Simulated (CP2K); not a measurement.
**BNH3ClO (SMILES NB(O)Cl): AM1**

Aim: the vertical singlet–triplet gap of BNH3ClO at AM1, from 2 runs. 

The results are computed with CP2K 2026.2.

2 further runs of the same task are left out: 2 set aside as unsound or not needed.

## (1) The molecule

BNH3ClO: 7 atoms, total charge 0, spin state singlet. As SMILES, `NB(O)Cl`. Geometry: relaxed at PBE0-D4/def2-TZVP. This is one conformer, not always the lowest.

Bond lengths: N1–B2 1.393 Å, B2–O3 1.360 Å, B2–Cl4 1.788 Å, N1–H5 1.002 Å, N1–H6 1.005 Å, O3–H7 0.959 Å. Angles: N1–B2–O3 120.7°, N1–B2–Cl4 119.3°, O3–B2–Cl4 120.0°, B2–N1–H5 122.9°, B2–N1–H6 121.7°, B2–O3–H7 113.0°, H5–N1–H6 115.4°.

## (2) Energy and gradient at AM1

Contents of molecule.xyz:

```xyz
7

N     -0.520100     0.976200    -0.014400
B      0.060900    -0.288100    -0.083300
O      1.097000    -0.622600     0.732400
Cl    -0.570000    -1.477100    -1.260400
H     -1.284200     1.257300    -0.599100
H     -0.194300     1.671700     0.633400
H      1.410800    -1.517400     0.591500
```

Contents of qs.inp:

```
&FORCE_EVAL
  METHOD Quickstep
  &DFT
    CHARGE 0
    MULTIPLICITY 1
    &QS
      METHOD AM1
      EPS_DEFAULT 1.0E-10
      &SE
        &COULOMB
          CUTOFF [angstrom] 50
          RC_RANGE [angstrom] 0
        &END COULOMB
        &EXCHANGE
          CUTOFF [angstrom] 50
          RC_RANGE [angstrom] 0
        &END EXCHANGE
      &END SE
    &END QS
    &POISSON
      PERIODIC NONE
      POISSON_SOLVER ANALYTIC
    &END POISSON
    &SCF
      SCF_GUESS ATOMIC
      EPS_SCF 1.0E-06
      MAX_SCF 40
      &OT ON
        MINIMIZER DIIS
        PRECONDITIONER FULL_ALL
      &END OT
      &OUTER_SCF
        EPS_SCF 1.0E-06
        MAX_SCF 8
      &END OUTER_SCF
    &END SCF
    &PRINT
      &MOMENTS
        PERIODIC F
        REFERENCE COM
        MAX_MOMENT 1
      &END MOMENTS
      &MO_CUBES
        NLUMO 3
        NHOMO -1
        WRITE_CUBE F
      &END MO_CUBES
      &HIRSHFELD OFF
      &END HIRSHFELD
    &END PRINT
  &END DFT
  &SUBSYS
    &CELL
      ABC [angstrom] 10.7 11.2 10
      PERIODIC NONE
    &END CELL
    &TOPOLOGY
      COORD_FILE_NAME molecule.xyz
      COORD_FILE_FORMAT XYZ
      &CENTER_COORDINATES
      &END CENTER_COORDINATES
    &END TOPOLOGY
  &END SUBSYS
  &PRINT
    &FORCES ON
    &END FORCES
  &END PRINT
&END FORCE_EVAL

&GLOBAL
  PROJECT qs
  RUN_TYPE ENERGY_FORCE
  PRINT_LEVEL MEDIUM
&END GLOBAL
```

On the command line:

```
$ OMP_NUM_THREADS=1 cp2k.psmp qs.inp > qs.out
```

The program printed:

```text
CP2K| version string:                                       CP2K version 2026.2
[...]
 GLOBAL| Method name                                                        CP2K
[...]
 GLOBAL| Run type                                                   ENERGY_FORCE
[...]
                             - Atoms:                                          7
[...]
                             - Spherical basis functions:                     19
[...]
 Number of electrons:                                                         24
[...]
     1 OT DIIS     0.15E+00    0.0     0.46488238       -32.8042667818 -3.28E+01
[...]
     1 OT DIIS     0.15E+00    0.0     0.00000070       -37.3460129220 -3.27E-11
  *** SCF run converged in     1 steps ***
  Core-core repulsion energy [eV]:                           1388.47038775751912
  Core Hamiltonian energy [eV]:                             -1672.49993410542220
  Two-electron integral energy [eV]:                        -1464.41429357030461
  Electronic energy [eV]:                                   -2404.70708089057416
  Total energy [eV]:                                        -1016.23669313305527
  Atomic reference energy [eV]:                              1010.01480877215272
  Heat of formation [kcal/mol]:                              -143.48007327703678
[...]
 SE_DIPOLE| Moment [Debye]          0.02249186      -1.10338917      -0.51744376
 SE_DIPOLE| Derivative [a.u.]       0.00000000       0.00000000       0.00000000
 *** WARNING in qs_scf_post_se.F:140 :: Printing of MO cube files not ***
 *** implemented for Semi-Empirical method.                           ***
 ENERGY| Total FORCE_EVAL ( QS ) energy [hartree]            -37.346012922035577
 FORCES| Atomic forces [hartree/bohr]
 FORCES|   Atom     x               y               z               |f|
 FORCES|      1  5.27467638E-03 -5.88782078E-03  2.09998549E-03   8.17915543E-03
 FORCES|      2 -2.14452812E-02  2.62049685E-02 -7.43962183E-03   3.46691279E-02
 FORCES|      3  9.89267411E-03  8.36855834E-03  1.34328863E-02   1.86638743E-02
 FORCES|      4  1.50419823E-03  1.98751051E-03  2.38676379E-03   3.45100735E-03
 FORCES|      5  1.44027894E-02 -1.22371554E-02  7.63038790E-03   2.03816372E-02
 FORCES|      6 -1.51806931E-03 -1.77025615E-02 -1.00872135E-02   2.04312773E-02
 FORCES|      7 -8.11098761E-03 -7.33499631E-04 -8.02318807E-03   1.14323090E-02
 FORCES| Sum     1.94289029E-16  2.63677968E-16  1.11022302E-16
 FORCES| Total atomic force                                       3.45832690E-16
[...]
```

Run time: 0.56 s. Hardware: 1 thread of Arm Neoverse V1, shared host.

## (3) The triplet at the same level

molecule.xyz is that of step 2.

Contents of run.inp:

```
&FORCE_EVAL
    METHOD Quickstep
    &DFT
        CHARGE 0
        MULTIPLICITY 3
        UNRESTRICTED_KOHN_SHAM T
        &QS
            METHOD AM1
            EPS_DEFAULT 1.0E-10
            &SE
                &COULOMB
                    CUTOFF [angstrom] 50
                    RC_RANGE [angstrom] 0
                &END COULOMB
                &EXCHANGE
                    CUTOFF [angstrom] 50
                    RC_RANGE [angstrom] 0
                &END EXCHANGE
            &END SE
        &END QS
        &POISSON
            PERIODIC NONE
            POISSON_SOLVER ANALYTIC
        &END POISSON
        # SCF settings
        &SCF
            SCF_GUESS ATOMIC
            EPS_SCF 1.0E-06
            MAX_SCF 40
            &OT ON
                MINIMIZER DIIS
                PRECONDITIONER FULL_SINGLE_INVERSE
            &END OT
            &OUTER_SCF
                EPS_SCF 1.0E-06
                MAX_SCF 10
            &END OUTER_SCF
        &END SCF
        # extra output
        &PRINT
            &MOMENTS
                PERIODIC F
                REFERENCE COM
                MAX_MOMENT 1
            &END MOMENTS
            &MO_CUBES
                NLUMO 1
                NHOMO -1
                WRITE_CUBE F
            &END MO_CUBES
            &HIRSHFELD OFF
            &END HIRSHFELD
        &END PRINT
    &END DFT
    # structure
    &SUBSYS
        &CELL
            ABC [angstrom] 10.7 11.2 10
            PERIODIC NONE
        &END CELL
        &TOPOLOGY
            COORD_FILE_NAME molecule.xyz
            COORD_FILE_FORMAT XYZ
            &CENTER_COORDINATES
            &END CENTER_COORDINATES
        &END TOPOLOGY
    &END SUBSYS
    # extra output
    &PRINT
        &FORCES ON
        &END FORCES
    &END PRINT
&END FORCE_EVAL

&GLOBAL
    PROJECT_NAME run
    RUN_TYPE ENERGY_FORCE
    PRINT_LEVEL MEDIUM
&END GLOBAL
```

On the command line:

```
$ OMP_NUM_THREADS=1 cp2k.psmp -i run.inp > run.out 2>&1
```

The program printed:

```text
CP2K| version string:                                       CP2K version 2026.2
[...]
 GLOBAL| Method name                                                        CP2K
[...]
 GLOBAL| Run type                                                   ENERGY_FORCE
[...]
                             - Atoms:                                          7
[...]
                             - Spherical basis functions:                     19
[...]
 Number of electrons:                                                         13
[...]
     1 OT DIIS     0.80E-01    0.0     0.21563647       -32.5351226877 -3.25E+01
[...]
    32 OT DIIS     0.80E-01    0.0     0.00000088       -37.2133332554 -1.29E-10
  *** SCF run converged in    32 steps ***
  Core-core repulsion energy [eV]:                           1388.47038775751912
  Core Hamiltonian energy [eV]:                             -1656.39644084269867
  Two-electron integral energy [eV]:                        -1489.40048541899478
  Electronic energy [eV]:                                   -2401.09668355219628
  Total energy [eV]:                                        -1012.62629579467693
  Atomic reference energy [eV]:                              1010.01480877215272
  Heat of formation [kcal/mol]:                               -60.22232616670543
[...]
 SE_DIPOLE| Moment [Debye]          0.31162777      -3.02435623      -1.18335889
 SE_DIPOLE| Derivative [a.u.]       0.00000000       0.00000000       0.00000000
 *** WARNING in qs_scf_post_se.F:140 :: Printing of MO cube files not ***
 *** implemented for Semi-Empirical method.                           ***
 ENERGY| Total FORCE_EVAL ( QS ) energy [hartree]            -37.213333255488109
 FORCES| Atomic forces [hartree/bohr]
 FORCES|   Atom     x               y               z               |f|
 FORCES|      1 -3.13373689E-02  8.01219287E-02  9.53810615E-03   8.65593994E-02
 FORCES|      2  3.95280506E-02 -8.11338060E-02 -2.29578342E-03   9.02797424E-02
 FORCES|      3  1.22772795E-03  5.84808166E-03  4.01287218E-03   7.19795235E-03
 FORCES|      4 -2.07048894E-03 -1.07229925E-02 -7.19793277E-03   1.30797450E-02
 FORCES|      5 -4.84717467E-03  6.48514788E-04 -4.26130826E-03   6.48647992E-03
 FORCES|      6  1.35174199E-03  6.32212596E-03  4.37095121E-03   7.80395396E-03
 FORCES|      7 -3.85248802E-03 -1.08385266E-03 -4.16690508E-03   5.77749933E-03
 FORCES| Sum     8.15320034E-16 -2.22044605E-16  2.77555756E-16
 FORCES| Total atomic force                                       8.89431145E-16
[...]
```

Wall time 1.3 s (1 thread of Arm Neoverse V1, shared host).

## (4) What came out

At AM1:

| quantity | value |
| --- | --- |
| singlet: total energy | -37.34601 Eh |
| singlet: dipole moment | 1.22 D |
| singlet: heat of formation at this unrelaxed shape | -143.5 kcal/mol |
| singlet: largest force on an atom | 1.783 eV/Å |
| triplet: total energy | -37.21333 Eh |
| triplet: dipole moment | 3.26 D |
| triplet: heat of formation at this unrelaxed shape | -60.2 kcal/mol |
| triplet: largest force on an atom | 4.642 eV/Å |
| vertical energy of the triplet above the singlet | 3.610 eV |

**Reading.** At this shape the triplet lies 3.61 eV (348 kJ/mol) above the singlet. The largest force (singlet) is 1.78 eV/Å: the shape isn't a stationary point for this species at this level.
